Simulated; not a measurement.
# HfWC2: what a guessed cell relaxes into, part 2 of 2

The task: take a trial cell of HfWC2 to zero force and stress.

DFT PBE, scalar-relativistic, plane waves, PAW.

## Step 4: Another rough relaxation

The end of the coarse run is made exact in the group found at a tolerance of 0.06 Å and reduced to its primitive cell.

Contents of input.yaml:

```yaml
crystal:
  lattice:
    - [4.2824560177, 0.0, 0.0]
    - [0.0, 4.2824560177, 0.0]
    - [0.0, 0.0, 3.2621468887]
  atoms:
    - { symbol: Hf, position: [0.0, 0.0, 0.0] }
    - { symbol: W, position: [0.5, 0.5, 0.0] }
    - { symbol: C, position: [0.0, 0.5, 0.0] }
    - { symbol: C, position: [0.5, 0.0, 0.0] }
basis:
  ecutwfc: 420
kpoints:
  mp_grid: { grid: [4, 4, 6] }
hamiltonian:
  xc: pbe
scf:
  occupations: { method: gaussian, width: 0.1 }
  lower_state_search: "off"
output:
  forces: true
  stress: true
  eigenvalues: true
relax:
  adjacent_minimum: "off"
  f_tol: 0.04
  max_steps: 70
  cell: { stress_tol: 0.4 }
```

Launch:

```sh
> dft run input.yaml --threads 1 --pin off --max-ram 2560MiB --backend cpu --events-out ev --progress --plain --runs-dir out
```

The log of the run:

```text
Warning: RAYON_NUM_THREADS=1 ignored (pool sized by the plan → 1); use --threads N
[... 10 set-up lines as earlier in the session ...]
Crystal: 4 atoms, lattice volume = 59.826 Å³
Basis set: ecut = 420 eV, 1139 PW (Γ), exchange–correlation on 60×60×48 points (8 copies of the dense FFT grid, shifted against one another)
Bands: 29, of which v1, the nominal top of the filled ones, is band 24 counted from 1 (23 counted from 0)
Symmetry: 16 space group operations
Space group: P4/mmm (ITA 123), of the structure as read, at distance tolerance 3.9e-5 Å
k-points: 24 of 96
[... 10 set-up lines as earlier in the session ...]
SCF iter   1: F=—  HF=-26605.923077 eV  |F-HF|=—  |Δ(HF+E_count)|=         —  Δρ=9.49e-3  dr2=5.78e-2  ethr=1.77e-3  ⟨swp⟩=4.9  Hψ=2912  notcnv=0
preconditioner: auto → Resta (q_TF=auto, 2.630 Å⁻¹)  ε∞=8.8  [insulator: Δε(μ)=0.121 eV  Ē_g=9.721 eV  σ=0.100 eV  W_gap=0.53  n_scr=18 (ndim 8)  ℏωp=27.2 eV  f_vac=0.000  D(μ)=1.58/eV (n_scr^D=10)  ε∞_Penn≈8.8]
SCF iter   2: F=—  HF=-26605.914476 eV  |F-HF|=—  |Δ(HF+E_count)|=   8.60e-3  Δρ=4.94e-3  dr2=1.28e-2  ethr=1.20e-4  ⟨swp⟩=1.0  Hψ=888  notcnv=0  defer=1
SCF iter   3: F=—  HF=-26605.912272 eV  |F-HF|=—  |Δ(HF+E_count)|=   2.20e-3  Δρ=7.98e-4  dr2=4.54e-4  ethr=2.66e-5  ⟨swp⟩=2.5  Hψ=1014  notcnv=0  defer=2
SCF iter   4: F=—  HF=-26605.912043 eV  |F-HF|=—  |Δ(HF+E_count)|=   2.29e-4  Δρ=4.45e-4  dr2=9.95e-5  ethr=9.46e-7  ⟨swp⟩=2.0  Hψ=1217  notcnv=0  defer=1
SCF iter   5: F=—  HF=-26605.912050 eV  |F-HF|=—  |Δ(HF+E_count)|=   7.66e-6  Δρ=1.83e-4  dr2=1.79e-5  ethr=2.07e-7  ⟨swp⟩=2.3  Hψ=1059  notcnv=0  defer=1
SCF iter   6: F=—  HF=-26605.912045 eV  |F-HF|=—  |Δ(HF+E_count)|=   5.79e-6  Δρ=3.57e-5  dr2=8.69e-7  ethr=3.73e-8  ⟨swp⟩=2.0  Hψ=1061  notcnv=0  defer=2
SCF iter   7: F=-26605.912044 eV  HF=-26605.912044 eV  |F-HF|=1.07e-8  |Δ(HF+E_count)|=   1.28e-7  Δρ=7.48e-6  dr2=3.86e-8  ethr=2.08e-10  ⟨swp⟩=7.5  Hψ=3108  notcnv=0
SCF 1 converged in 7 iterations: F = -26605.912044 eV  dr2 = 3.86e-8
relax step   1: F+E_penalty+E_count = -26605.91204445 eV  Δ(F+E_penalty+E_count) = +0.000e0 eV  max|allowed force component| = 1.913e-29 eV/Å  Δτ_max = 0.0000 Å  P = -0.168 GPa  Ω = 59.826 Å³  (7 SCF iters, dr2 threshold 1.00e-7 eV, accepted)
Crystal: 4 atoms, lattice volume = 57.087 Å³
Basis set: ecut = 420 eV, 1107 PW (Γ), exchange–correlation on 60×60×48 points (8 copies of the dense FFT grid, shifted against one another)
[... 2 set-up lines as earlier in the session ...]
iter 1 solved again at ethr=3.79e-4 eV; its pass at ethr=3.10e-3 eV (dr2=1.82e-1 eV) is discarded
SCF iter   1: F=—  HF=-26605.929274 eV  |F-HF|=—  |Δ(HF+E_count)|=         —  Δρ=1.07e-2  dr2=1.81e-1  ethr=3.79e-4  ⟨swp⟩=1.2  Hψ=4084  notcnv=0
preconditioner: auto → Kerker (q_TF=auto, 2.651 Å⁻¹)  [metal: Δε(μ)=0.070 eV  Ē_g=9.858 eV  σ=0.100 eV  W_gap=0.36  n_scr=18 (ndim 8)  ℏωp=27.8 eV  f_vac=0.000  D(μ)=2.26/eV (n_scr^D=18)]
SCF iter   2: F=—  HF=-26605.904772 eV  |F-HF|=—  |Δ(HF+E_count)|=   2.45e-2  Δρ=4.08e-3  dr2=1.87e-2  ethr=3.78e-4  ⟨swp⟩=1.8  Hψ=752  notcnv=0
preconditioner: auto → Resta (q_TF=auto, 2.651 Å⁻¹)  ε∞=6.1  [insulator: Δε(μ)=0.119 eV  Ē_g=13.367 eV  σ=0.100 eV  W_gap=0.57  n_scr=18 (ndim 8)  ℏωp=30.3 eV  f_vac=0.000  D(μ)=1.84/eV (n_scr^D=10)  ε∞_Penn≈6.1]
SCF iter   3: F=—  HF=-26605.901245 eV  |F-HF|=—  |Δ(HF+E_count)|=   3.53e-3  Δρ=1.39e-3  dr2=1.60e-3  ethr=3.90e-5  ⟨swp⟩=2.1  Hψ=1037  notcnv=0
SCF iter   4: F=—  HF=-26605.901126 eV  |F-HF|=—  |Δ(HF+E_count)|=   1.18e-4  Δρ=8.33e-4  dr2=3.23e-4  ethr=3.34e-6  ⟨swp⟩=2.0  Hψ=1264  notcnv=0
SCF iter   5: F=—  HF=-26605.900913 eV  |F-HF|=—  |Δ(HF+E_count)|=   2.14e-4  Δρ=3.05e-4  dr2=5.69e-5  ethr=6.73e-7  ⟨swp⟩=2.2  Hψ=1309  notcnv=0
SCF iter   6: F=—  HF=-26605.900955 eV  |F-HF|=—  |Δ(HF+E_count)|=   4.23e-5  Δρ=1.04e-4  dr2=1.29e-5  ethr=1.19e-7  ⟨swp⟩=2.0  Hψ=1088  notcnv=0
SCF iter   7: F=—  HF=-26605.900954 eV  |F-HF|=—  |Δ(HF+E_count)|=   1.02e-6  Δρ=3.17e-5  dr2=9.32e-7  ethr=2.69e-8  ⟨swp⟩=1.3  Hψ=722  notcnv=0
SCF iter   8: F=-26605.900954 eV  HF=-26605.900954 eV  |F-HF|=5.08e-8  |Δ(HF+E_count)|=   7.06e-8  Δρ=9.12e-6  dr2=7.33e-8  ethr=8.33e-10  ⟨swp⟩=7.2  Hψ=3530  notcnv=0
SCF 2 converged in 8 iterations: F = -26605.900954 eV  dr2 = 7.33e-8
relax step   2: F+E_penalty+E_count = -26605.90095385 eV  Δ(F+E_penalty+E_count) = +1.109e-2 eV  max|allowed force component| = 2.090e-29 eV/Å  Δτ_max = 0.0000 Å  P = +2.134 GPa  Ω = 57.087 Å³  energy of the carried Pulay correction = +3.289e-3 eV  (8 SCF iters, dr2 threshold 4.00e-7 eV, rejected (line search))
Crystal: 4 atoms, lattice volume = 59.108 Å³
Basis set: ecut = 420 eV, 1131 PW (Γ), exchange–correlation on 60×60×48 points (8 copies of the dense FFT grid, shifted against one another)
iter 1 solved again at ethr=2.90e-4 eV; its pass at ethr=3.10e-3 eV (dr2=1.39e-1 eV) is discarded
SCF iter   1: F=—  HF=-26605.939129 eV  |F-HF|=—  |Δ(HF+E_count)|=         —  Δρ=8.75e-3  dr2=1.40e-1  ethr=2.90e-4  ⟨swp⟩=1.0  Hψ=3852  notcnv=0
preconditioner: auto → Kerker (q_TF=auto, 2.635 Å⁻¹)  [metal: Δε(μ)=0.025 eV  Ē_g=9.687 eV  σ=0.100 eV  W_gap=0.14  n_scr=18 (ndim 8)  ℏωp=27.3 eV  f_vac=0.000  D(μ)=2.20/eV (n_scr^D=18)]
SCF iter   2: F=—  HF=-26605.926736 eV  |F-HF|=—  |Δ(HF+E_count)|=   1.24e-2  Δρ=3.55e-3  dr2=2.09e-2  ethr=2.90e-4  ⟨swp⟩=1.0  Hψ=696  notcnv=0
SCF iter   3: F=—  HF=-26605.924223 eV  |F-HF|=—  |Δ(HF+E_count)|=   2.51e-3  Δρ=1.11e-3  dr2=1.57e-3  ethr=4.35e-5  ⟨swp⟩=1.3  Hψ=731  notcnv=0
SCF iter   4: F=—  HF=-26605.923913 eV  |F-HF|=—  |Δ(HF+E_count)|=   3.10e-4  Δρ=6.70e-4  dr2=2.82e-4  ethr=3.27e-6  ⟨swp⟩=2.0  Hψ=1222  notcnv=0
SCF iter   5: F=—  HF=-26605.923815 eV  |F-HF|=—  |Δ(HF+E_count)|=   9.80e-5  Δρ=2.76e-4  dr2=8.44e-5  ethr=5.88e-7  ⟨swp⟩=2.0  Hψ=1072  notcnv=0
SCF iter   6: F=—  HF=-26605.923847 eV  |F-HF|=—  |Δ(HF+E_count)|=   3.25e-5  Δρ=7.84e-5  dr2=6.34e-6  ethr=1.76e-7  ⟨swp⟩=1.9  Hψ=741  notcnv=0
SCF iter   7: F=—  HF=-26605.923849 eV  |F-HF|=—  |Δ(HF+E_count)|=   1.97e-6  Δρ=1.80e-5  dr2=2.63e-7  ethr=1.32e-8  ⟨swp⟩=2.0  Hψ=1041  notcnv=0
SCF iter   8: F=—  HF=-26605.923851 eV  |F-HF|=—  |Δ(HF+E_count)|=   2.27e-6  Δρ=5.45e-6  dr2=4.00e-8  ethr=5.48e-10  ⟨swp⟩=2.0  Hψ=1105  notcnv=0
SCF iter   9: F=-26605.923851 eV  HF=-26605.923851 eV  |F-HF|=9.75e-10  |Δ(HF+E_count)|=   2.36e-9  Δρ=1.14e-6  dr2=9.54e-10  ethr=5.33e-12  ⟨swp⟩=4.0  Hψ=3145  notcnv=0
the search or the solves at the SCF's close seem to have found levels that the self-consistency loop had missed (the run counts 1). By its estimate they hold under 1e-12 electrons; where the run keeps them, the occupations were computed again with them
SCF 3 converged in 9 iterations: F = -26605.923851 eV  dr2 = 9.54e-10
relax step   3: F+E_penalty+E_count = -26605.92385148 eV  Δ(F+E_penalty+E_count) = -1.181e-2 eV  max|allowed force component| = 6.804e-30 eV/Å  Δτ_max = 0.0000 Å  P = -0.495 GPa  Ω = 59.108 Å³  energy of the carried Pulay correction = +7.690e-4 eV  (9 SCF iters, accepted)
Crystal: 4 atoms, lattice volume = 58.747 Å³
iter 1 solved again at ethr=6.71e-6 eV; its pass at ethr=3.10e-3 eV (dr2=3.22e-3 eV) is discarded
SCF iter   1: F=—  HF=-26605.925318 eV  |F-HF|=—  |Δ(HF+E_count)|=         —  Δρ=1.30e-3  dr2=3.00e-3  ethr=6.71e-6  ⟨swp⟩=2.0  Hψ=3614  notcnv=0
preconditioner: auto → Kerker (q_TF=auto, 2.638 Å⁻¹)  [metal: Δε(μ)=0.089 eV  Ē_g=9.761 eV  σ=0.100 eV  W_gap=0.41  n_scr=18 (ndim 8)  ℏωp=27.4 eV  f_vac=0.000  D(μ)=1.50/eV (n_scr^D=10)]
SCF iter   2: F=—  HF=-26605.924964 eV  |F-HF|=—  |Δ(HF+E_count)|=   3.54e-4  Δρ=3.76e-4  dr2=1.34e-4  ethr=6.26e-6  ⟨swp⟩=2.0  Hψ=738  notcnv=0
SCF iter   3: F=—  HF=-26605.924965 eV  |F-HF|=—  |Δ(HF+E_count)|=   1.53e-6  Δρ=2.21e-4  dr2=5.85e-5  ethr=2.79e-7  ⟨swp⟩=2.0  Hψ=1061  notcnv=0
SCF iter   4: F=—  HF=-26605.924954 eV  |F-HF|=—  |Δ(HF+E_count)|=   1.12e-5  Δρ=1.17e-4  dr2=1.21e-5  ethr=1.22e-7  ⟨swp⟩=2.0  Hψ=1051  notcnv=0
SCF iter   5: F=—  HF=-26605.924951 eV  |F-HF|=—  |Δ(HF+E_count)|=   2.82e-6  Δρ=5.07e-5  dr2=2.49e-6  ethr=2.53e-8  ⟨swp⟩=2.0  Hψ=1068  notcnv=0
SCF iter   6: F=-26605.924951 eV  HF=-26605.924951 eV  |F-HF|=1.92e-8  |Δ(HF+E_count)|=   1.37e-7  Δρ=2.00e-5  dr2=2.49e-7  ethr=8.33e-10  ⟨swp⟩=3.6  Hψ=2977  notcnv=0
SCF 4 converged in 6 iterations: F = -26605.924951 eV  dr2 = 2.49e-7
relax step   4: F+E_penalty+E_count = -26605.92495099 eV  Δ(F+E_penalty+E_count) = -1.100e-3 eV  max|allowed force component| = 2.514e-30 eV/Å  Δτ_max = 0.0000 Å  P = +0.050 GPa  Ω = 58.747 Å³  energy of the carried Pulay correction = +1.223e-3 eV  (6 SCF iters, dr2 threshold 4.00e-7 eV, accepted)
Initial wavefunctions: pseudopotential atomic-orbital guess (no wavefunctions were taken with the density)
iter 1 solved again at ethr=3.57e-8 eV; its pass at ethr=3.10e-3 eV (dr2=1.71e-5 eV) is discarded
SCF iter   1: F=—  HF=-26605.924015 eV  |F-HF|=—  |Δ(HF+E_count)|=         —  Δρ=7.65e-5  dr2=6.31e-7  ethr=3.57e-8  ⟨swp⟩=3.6  Hψ=4521  notcnv=0
preconditioner: auto → Kerker (q_TF=auto, 2.638 Å⁻¹)  [metal: Δε(μ)=0.077 eV  Ē_g=9.750 eV  σ=0.100 eV  W_gap=0.38  n_scr=18 (ndim 8)  ℏωp=27.4 eV  f_vac=0.000  D(μ)=1.61/eV (n_scr^D=10)]
SCF iter   2: F=—  HF=-26605.924058 eV  |F-HF|=—  |Δ(HF+E_count)|=   4.25e-5  Δρ=4.32e-5  dr2=2.98e-7  ethr=1.31e-9  ⟨swp⟩=2.0  Hψ=1246  notcnv=0
SCF iter   3: F=—  HF=-26605.924058 eV  |F-HF|=—  |Δ(HF+E_count)|=   6.86e-7  Δρ=2.20e-5  dr2=8.98e-8  ethr=6.20e-10  ⟨swp⟩=2.0  Hψ=1052  notcnv=0
SCF iter   4: F=—  HF=-26605.924058 eV  |F-HF|=—  |Δ(HF+E_count)|=   2.32e-7  Δρ=4.00e-6  dr2=1.62e-8  ethr=1.87e-10  ⟨swp⟩=2.0  Hψ=1078  notcnv=0
SCF iter   5: F=—  HF=-26605.924058 eV  |F-HF|=—  |Δ(HF+E_count)|=   1.49e-9  Δρ=2.40e-6  dr2=5.89e-9  ethr=3.37e-11  ⟨swp⟩=2.0  Hψ=880  notcnv=0
SCF iter   6: F=-26605.924058 eV  HF=-26605.924058 eV  |F-HF|=3.46e-10  |Δ(HF+E_count)|=  1.38e-10  Δρ=5.87e-7  dr2=3.61e-10  ethr=5.33e-12  ⟨swp⟩=4.2  Hψ=2361  notcnv=0
SCF 5 converged in 6 iterations: F = -26605.924058 eV  dr2 = 3.61e-10
relax step   5: F+E_penalty+E_count = -26605.92405848 eV  Δ(F+E_penalty+E_count) = +8.925e-4 eV  max|allowed force component| = 2.810e-30 eV/Å  Δτ_max = 0.0000 Å  P = +0.027 GPa  Ω = 58.747 Å³  stress off target by 7.33e-2 GPa  SCF on the basis re-selected at this cell (its energy is not comparable with the rows above)  (6 SCF iters)
basis re-selected at this cell: Δ(F+E_penalty+E_count) = +8.925e-4 eV, ΔP = -0.024 GPa vs the last step (what re-selecting the basis moved, of the pressure what is left beyond the Pulay correction that the steps carried, after the strain that the cell walked since its last selection, with what the two solves' SCF thresholds leave and, on support functions, any second-order correction that the steps lacked; it is no measure of the basis error at this ecutwfc). This SCF's stress stands 7.33e-2 GPa from its target on what of the cell is left free (relax.cell.stress_tol is 4.00e-1 GPa) and its largest allowed force component is 2.81e-30 eV/Å (relax.f_tol is 4.00e-2 eV/Å): within both
SCF converged after 6 iterations
Free energy (F): -26605.924058 eV
Harris-Foulkes:  -26605.924058 eV  (|F-HF|=3.46e-10)
Internal energy: -26605.916002 eV  (E = F + TS)
E sigma→0 (E₀):  -26605.920030 eV
Entropy (-TS):   -0.008057 eV (-2.014 meV/atom)
Fermi energy:    14.984276 eV
--- Per-component energies (eV) ---
  E_band       = -192.358219
  E_kinetic    = 1045.457378
  E_local      = -7197.040874  (includes V_loc(G=0)·N_el)
  E_nonlocal   = -1188.540289
  E_hartree    = 3243.355846
  E_xc         = -661.125251
  E_vxc        = -621.376112  (∫ρ·V_xc dr)
  E_paw        = -15688.707460  (= ΣΔE_a)
  E_vpaw       = 1282.430225  (= ΣTr[D̂ρ^β])
  E_aug_tail   = -0.000057  (compensation charges beyond the density's cutoff)
  E_ewald      = -6159.315296
  E_smearing   = -0.008057  (= −TS)
  E_closure    = -0.000000  (closes the sum)
  Σ components = -26605.924058   (vs F -26605.924058, Δ=0.00e0)
--- Forces (eV/Å), atoms counted from 1 ---
  atom   1  Hf     0.00000000    -0.00000000     0.00000000
  atom   2  W      0.00000000     0.00000000     0.00000000
  atom   3  C     -0.00000000     0.00000000     0.00000000
  atom   4  C     -0.00000000    -0.00000000     0.00000000
  max |Σ_I F_I| component: 1.38e-30 eV/Å
--- Stress (GPa, compression-positive) ---
        0.003208      -0.000000      -0.000000
       -0.000000       0.003208      -0.000000
       -0.000000      -0.000000       0.073294
  P = ⅓ Tr σ = 0.0266 GPa (0.266 kbar)
--- Band table (eV; the first three rows and the last of 24) ---
  k-point 0: bands = ["-59.0477", "-46.0805", "-23.2869", "-23.2869", "-23.1646", "-14.8673", "-14.8673", "-14.8299", "2.7460", "3.8982", "3.8982", "3.9249", "3.9780", "3.9792", "4.0600", "4.0600", "4.1236", "12.1026", "12.7049", "13.1390", "13.1390", "14.3424", "15.5725", "15.7176", "15.7176", "15.9440", "15.9440", "16.5675", "17.8886"]
  k-point 1: bands = ["-59.0459", "-46.0758", "-23.2826", "-23.2826", "-23.2104", "-14.9311", "-14.8569", "-14.8569", "2.9386", "3.9042", "3.9042", "3.9134", "3.9720", "3.9772", "4.0605", "4.0605", "4.2461", "12.1577", "12.8075", "13.1764", "13.1764", "14.9750", "15.3855", "15.3855", "15.7785", "15.7785", "15.8023", "16.0144", "17.9416"]
  k-point 2: bands = ["-59.0423", "-46.0663", "-23.3011", "-23.2740", "-23.2740", "-15.1283", "-14.8361", "-14.8361", "3.3560", "3.8925", "3.9166", "3.9166", "3.9670", "3.9732", "4.0614", "4.0614", "4.5040", "11.6409", "13.0241", "13.2751", "13.2751", "14.4442", "14.4442", "14.5443", "15.9395", "15.9395", "16.7214", "17.6803", "17.6803"]
  k-point 23: bands = ["-59.0405", "-46.0616", "-23.3439", "-23.2773", "-23.2773", "-15.2182", "-14.8417", "-14.8417", "3.8837", "3.8837", "3.8909", "3.9694", "3.9790", "4.0465", "4.0465", "6.9960", "6.9960", "8.9366", "9.4041", "10.1917", "10.1917", "10.7885", "11.9050", "17.2854", "17.2854", "17.4558", "18.3202", "18.8459", "19.0400"]
--- Relaxed structure (4 steps of the walk, 3 accepted, 1 SCFs on fresh bases) ---
  F+E_penalty+E_count = -26605.92405848 eV   max|allowed force component| = 2.810e-30 eV/Å   (the final SCF, on the basis selected at the relaxed cell)
  cell:  # Å, volume = 58.7473 Å³
    - [4.28999878787906, -4.217615139460073e-34, -2.6360257158225575e-34]
    - [-3.1632113545950546e-34, 4.28999878787906, 3.954014193243818e-35]
    - [-2.007983797469239e-34, 3.011957401326322e-35, 3.192080590415872]
  atoms:
    - { symbol: Hf, position: [1.31755536090184e-37, -1.4932294090220852e-36, -3.603437830755483e-37] }
    - { symbol: W, position: [0.5, 0.5, 9.368938359964105e-38] }
    - { symbol: C, position: [2.1959256015030762e-37, 0.5, -2.810681507989285e-37] }
    - { symbol: C, position: [0.5, 1.4932294090220929e-36, 5.477225502748386e-37] }
```

Run time: 13 s. Hardware: 1 thread of Arm Neoverse V2, shared host; peak memory 0.37 GiB.

Relaxation path:

| step | E - E(step 1) (eV/cell) | largest force component (eV/Å) | pressure (GPa) | volume (Å³) |
| --- | --- | --- | --- | --- |
| 1 | 0.0000 | 0.0000 | -0.17 | 59.83 |
| 2 | 0.0111 | 0.0000 | 2.13 | 57.09 |
| 3 | -0.0118 | 0.0000 | -0.50 | 59.11 |
| 4 | -0.0129 | 0.0000 | 0.05 | 58.75 |
| 5 | -0.0120 | 0.0000 | 0.03 | 58.75 |

Step 1 is the start. Step 5 repeats the geometry before it on a plane-wave basis chosen anew for that cell, so its energy need not be comparable with the rows above. Step 2 was tried and not accepted.

|  | before | after | change |
| --- | --- | --- | --- |
| a (Å) | 4.282 | 4.290 | +0.2 % |
| b (Å) | 4.282 | 4.290 | +0.2 % |
| c (Å) | 3.262 | 3.192 | -2.1 % |
| volume (Å³/atom) | 14.96 | 14.69 | -1.8 % |
| shortest distance (Å) | 2.141 | 2.145 | +0.2 % |
| space group (0.01 Å) | P4/mmm | P4/mmm | same |

The run keeps the 16 symmetry operations of the start, so it could not have lowered the symmetry.

## Step 5: Relaxation on the finer mesh

The end of the coarse run is made exact in the group found at a tolerance of 0.06 Å and reduced to its primitive cell.

Contents of input.yaml:

```yaml
crystal:
  lattice:
    - [4.2899987879, 0.0, 0.0]
    - [0.0, 4.2899987879, 0.0]
    - [0.0, 0.0, 3.1920805904]
  atoms:
    - { symbol: Hf, position: [0.0, 0.0, 0.0] }
    - { symbol: W, position: [0.5, 0.5, 0.0] }
    - { symbol: C, position: [0.0, 0.5, 0.0] }
    - { symbol: C, position: [0.5, 0.0, 0.0] }
basis:
  ecutwfc: 420
kpoints:
  mp_grid: { grid: [12, 12, 14] }
hamiltonian:
  xc: pbe
scf:
  occupations: { method: gaussian, width: 0.1 }
output:
  forces: true
  stress: true
  eigenvalues: true
relax:
  adjacent_minimum: "off"
  f_tol: 0.01
  max_steps: 80
  cell: { stress_tol: 0.05 }
```

Launch:

```sh
> dft run input.yaml --threads 1 --pin off --max-ram 2560MiB --backend cpu --events-out ev --progress --plain --runs-dir out
```

The log of the run (excerpt; [...] marks lines left out):

```text
Warning: RAYON_NUM_THREADS=1 ignored (pool sized by the plan → 1); use --threads N
[...]
[... 5 set-up lines as earlier in the session ...]
[...]
Crystal: 4 atoms, lattice volume = 58.747 Å³
[...]
  F+E_penalty+E_count = -26605.87550018 eV   max|allowed force component| = 2.436e-29 eV/Å   (the final SCF, on the basis selected at the relaxed cell)
  cell:  # Å, volume = 59.1468 Å³
    - [4.289724378467488, 0.0, 0.0]
    - [0.0, 4.289724378467488, 0.0]
    - [0.0, 0.0, 3.214197961104016]
  atoms:
    - { symbol: Hf, position: [-1.096032338412575e-38, 3.425101057539297e-39, 0.0] }
    - { symbol: W, position: [0.5, 0.5, 0.0] }
    - { symbol: C, position: [3.288097015237725e-38, 0.5, 0.0] }
    - { symbol: C, position: [0.5, 6.8502021150785935e-40, 0.0] }
```

Wall time 87 s (1 thread of Arm Neoverse V2, shared host); peak memory 0.57 GiB.

Step by step:

```
step  energy from step 1 (eV/cell)  largest force component (eV/Å)  pressure (GPa)  volume (Å³)
   1                        0.0000                          0.0000            0.36        58.75
   2                        0.0023                          0.0000           -0.69        59.76
   3                       -0.0005                          0.0000           -0.01        59.15
   4                       -0.0010                          0.0000            0.00        59.15
```

Step 1 is the start. Step 4 repeats the geometry before it on a plane-wave basis chosen anew for that cell, so its energy need not be comparable with the rows above. Step 2 was tried and not accepted.

|  | before | after | change |
| --- | --- | --- | --- |
| a (Å) | 4.290 | 4.290 | 0.0 % |
| b (Å) | 4.290 | 4.290 | 0.0 % |
| c (Å) | 3.192 | 3.214 | +0.7 % |
| volume (Å³/atom) | 14.69 | 14.79 | +0.7 % |
| shortest distance (Å) | 2.145 | 2.145 | 0.0 % |
| space group (0.01 Å) | P4/mmm | P4/mmm | same |

Forces and stress were held to the start's 16 operations: a distortion of lower symmetry was not tested.

## Step 6: Variant: xc_grid 3, hubbard.sites [{species: W, l: d, u_eff: 5.0}], hubbard.double_counting fll

Contents of input.yaml:

```yaml
crystal:
  lattice:
    - [4.2897243785, 0.0, 0.0]
    - [0.0, 4.2897243785, 0.0]
    - [0.0, 0.0, 3.2141979611]
  atoms:
    - { symbol: Hf, position: [0.0, 0.0, 0.0] }
    - { symbol: W, position: [0.5, 0.5, 0.0] }
    - { symbol: C, position: [0.0, 0.5, 0.0] }
    - { symbol: C, position: [0.5, 0.0, 0.0] }
basis:
  ecutwfc: 420
  xc_grid: 3
kpoints:
  mp_grid: { grid: [12, 12, 14] }
hamiltonian:
  xc: pbe
  hubbard: { sites: [{ species: W, l: d, u_eff: 5.0 }], double_counting: fll }
scf:
  occupations: { method: gaussian, width: 0.1 }
output:
  forces: true
  eigenvalues: true
  stress: true
```

Launch:

```sh
> dft run input.yaml --threads 1 --pin off --max-ram 2560MiB --backend cpu --events-out ev --progress --plain --runs-dir out
```

The log of the run (excerpt; [...] marks lines left out):

```text
Warning: RAYON_NUM_THREADS=1 ignored (pool sized by the plan → 1); use --threads N
Hf: projections on atomic orbitals take those of the free atom [Kr 4d10] 4f14 5s2 5p6 5d2 6s2, of charge +0.00 (hamiltonian.pseudopotentials.projection_atoms); the dataset's partial waves leave at most 4.9e-5 of an orbital's norm unspanned inside its sphere
[...]
  atom   1  Hf    -0.00000000     0.00000000     0.00000000
  atom   2  W      0.00000000    -0.00000000    -0.00000000
  atom   3  C     -0.00000000     0.00000000     0.00000000
  atom   4  C     -0.00000000    -0.00000000    -0.00000000
[...]
--- Stress (GPa, compression-positive) ---
        0.082202       0.000000      -0.000000
        0.000000       0.082202      -0.000000
       -0.000000      -0.000000       0.297926
  P = ⅓ Tr σ = 0.1541 GPa (1.541 kbar)
--- Band table (eV; the first three rows and the last of 224) ---
[...]
Occupation matrices written to <dir>
```

Run time: 34 s. Hardware: 1 thread of Arm Neoverse V2, shared host; peak memory 0.87 GiB.

| run | ending | energy change | pressure (GPa) | gap (eV) | force (eV/Å) | cycles | time |
| --- | --- | --- | --- | --- | --- | --- | --- |
| step 5 | converged | 0 | 0.0 | 0.00 | 0.00 | - | 87 s |
| variant | converged | +1.53 eV/atom (U changed: no physical gain or loss) | 0.2 | 0.00 | 0.00 | 11 | 34 s |

Changing the numerical grids and Hubbard U moves the energy by +1.53 eV/atom. The U term adds an energy of its own, so the shift says nothing about which run is better.

## Step 7: Outcome

What follows sums up all 2 parts. Changes of volume or cell count from the first structure of part 1.

| quantity | value |
| --- | --- |
| symmetry at the end (tolerance 0.05 Å) | space group P4/mmm (No. 123) |
| conventional cell | a = 4.290 Å, b = 4.290 Å, c = 3.214 Å, α = 90.00°, β = 90.00°, γ = 90.00° |
| volume | 14.79 Å³/atom |
| energy over the elements | +0.55 eV/atom |
| gap on the mesh | none (metal) |

**Reading.** The symmetry goes from space group Amm2 (No. 38) to space group P4/mmm (No. 123), and the volume per atom shrinks by 19.2 % from the first guess. The formation energy is positive, so the separate elements lie lower. No finished test with a distortion of lower symmetry is shown, so the end may be a saddle point. Spin-orbit coupling is left out for Hf, W.
